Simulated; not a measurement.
# NaAu2: what a guessed cell relaxes into

Program: an electronic-structure code. Level of theory: DFT PBE, scalar-relativistic, plane waves, PAW. These are calculated values, not measurements.

### 1 Starting point

The structure is trigonal, space group P-3m1 (No. 164). The conventional cell has a = 3.350 Å, b = 3.350 Å, c = 7.443 Å, α = 90.00°, β = 90.00°, γ = 120.00°. Na (site symmetry -3m) is surrounded by 6 Au at 3.31 Å and 6 Na at 3.35 Å. Au (site symmetry 3m) is surrounded by 3 Au at 2.84 Å.

Structure file:

```xyz
3
Lattice="3.3503 0.0000 0.0000 -1.6752 2.9015 0.0000 0.0000 0.0000 7.4428" Properties=species:S:1:pos:R:3 pbc="T T T"
Na    0.0000    0.0000    0.0000
Au    0.0000    1.9343    2.6810
Au    1.6752    0.9672    4.7618
```

A structure generator made this guess: close-packed layers stacked ABC|A (P-3m1, No. 164). Lengths come from tabulated atomic sizes and are only a guess.

### 2 The guess as it stands, on a coarse mesh

Input file input.yaml:

```yaml
crystal:
  lattice:
    - [3.3503224, 0.0, 0.0]
    - [-1.6751612, 2.90146431, 0.0]
    - [0.0, 0.0, 7.44276452]
  atoms:
    - { symbol: Na, position: [0.0, 0.0, 0.0] }
    - { symbol: Au, position: [0.33333333, 0.66666667, 0.36021078] }
    - { symbol: Au, position: [0.66666667, 0.33333333, 0.63978922] }
basis:
  ecutwfc: 420
kpoints:
  mp_grid: { grid: [6, 6, 4] }
hamiltonian:
  xc: pbe
scf:
  occupations: { method: gaussian, width: 0.1 }
  lower_state_search: "off"
output:
  forces: true
  stress: true
  eigenvalues: true
```

Launch:

```bash
$ dft run input.yaml --threads 1 --pin off --max-ram 2048MiB --backend cpu --events-out ev --progress --plain --runs-dir out
```

**Question.** How long does this run take on 1 thread of Arm Neoverse V2, shared host, and how much memory does it need?

About 1.7 s, with a peak of 0.33 GiB.
